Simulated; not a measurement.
# GaPNH (singlet): from Hartree-Fock to the top rungs at a displaced geometry (v2), cc-pVDZ

An exercise on one series of results from a longer session: the logs are not shown, and one member is left open.

Program: an electronic-structure code, Gaussian basis. Level of theory: cc-pVDZ, core rule «outside noble gas», up to 20 orbitals frozen. These are calculated values, not measurements.

The runs, in order: UHF; CCSD(T) on RHF; CCSD(T) on UHF; BCCD(T) on RHF; CISD; CCSDT(Q) on RHF; CCSDT(Q) on UHF.

30 further runs of the same task are left out: 2 for a known fault of the program, 15 that didn't finish, 13 set aside as unsound or not needed. Runs told in other sessions of the task aren't counted.

## What is computed

The geometry is a PBE0/def2-TZVP stationary point (not a proven minimum) with its atoms shifted at random (size 0.100 Å). No spin-orbit coupling is included. The filled d shell of Ga may be among the frozen orbitals whatever the setting's name suggests.

4 atoms, charge 0, spin multiplicity 1.

Atoms are counted from 1 here; the program's logs count them from 0.

Bond lengths: N1–Ga2 1.756 Å, Ga2–P3 2.184 Å, P3–H4 1.375 Å. Angles: N1–Ga2–P3 172.2°, Ga2–P3–H4 87.3°.

Set-up of the first run:

Contents of in.yaml:

```yaml
crystal:
  periodic: [false, false, false]
  atoms:
    - {symbol: N, position_ang: [0.123015, 0.028155, 2.138752]}
    - {symbol: Ga, position_ang: [-0.041859, 0.017930, 0.390967]}
    - {symbol: P, position_ang: [0.034761, -0.094685, -1.788937]}
    - {symbol: H, position_ang: [0.117870, 1.278121, -1.791890]}
basis:
  gaussian: {orbitals: cc-pVDZ}
magnetization: {spin_polarized: true, initial_magnetization: 0}
hamiltonian: {xc: hf}
output: {orbitals: {seedname: orbitals}}
```

On the command line:

```
$ dft run in.yaml --threads 1 --pin off --events-out ev --progress --plain --max-ram 2393MiB
```

Steps of the session up to this table: UHF; CCSD(T) on RHF; CCSD(T) on UHF; BCCD(T) on RHF; CISD; CCSDT(Q) on RHF; CCSDT(Q) on UHF.

One of the session's tables, all rows but one given; the rest of the session is left out.

| method | from RCCSDT(Q) (kJ/mol) |
| --- | --- |
| RHF | +1129.8 |
| UHF | +963.9 |
| RMP2 | +352.1 |
| UMP2 | +282.2 |
| RCCSD | +182.6 |
| UCCSD | +124.2 |
| RCCSD(T) | +55.0 |
| UCCSD(T) | +79.9 |
| BCCD(T) | +88.3 |
| RCCSDT | +84.9 |
| UCCSDT | ? |
| RCCSDT(Q) | 0 |
| UCCSDT(Q) | +48.8 |

Q: Estimate the row for UCCSDT from the others.

As computed: from RCCSDT(Q) (kJ/mol): +60.4. In the column «from RCCSDT(Q) (kJ/mol)» it lies between RCCSD(T) (+55.0) and UCCSD(T) (+79.9).

Not comparable, so not listed: CISD (they don't share determinant, frozen orbitals or solution with the rows shown, or repeat one).

Limits of these values: The determinant of HF (⟨S²⟩ 1.34) is far from a pure spin state, so its energy mixes those of several spin states; that is harmless only where they are near-degenerate. The determinant of CCSD(T) (⟨S²⟩ 1.34) is far from a pure spin state, so its energy mixes those of several spin states; high orders of coupled cluster remove much of that, low ones don't. The determinant of CCSDT(Q) (⟨S²⟩ 1.34) is far from a pure spin state, so its energy mixes those of several spin states; high orders of coupled cluster remove much of that, low ones don't. The program flags RCCSD(T), UCCSD(T), BCCD(T), RCCSDT(Q), UCCSDT(Q) as in doubt, so the zero of the table is itself unsure. Warnings: restricted reference is unstable; spin contamination; large T1 diagnostic. Restricted and unrestricted rows rest on different reference determinants; a gap between their highest levels can come from leftover correlation error, from unlike frozen cores or from another state. Warnings in the runs' records: large orbital response.

Cost: 7 timed runs behind this (inputs of 4 atoms) needed 6 s to 9.2 min of wall time each (median 35 s), on one thread of Arm Neoverse V1. Of these: BCCD(T)/cc-pVDZ, 29 s; CCSD(T)/cc-pVDZ (2 runs), 35 s to 1.7 min each; CCSDT(Q)/cc-pVDZ (2 runs), 2.5 to 9.2 min each. This isn't a like-for-like benchmark. The hosts were shared with other jobs. The program was a development build.
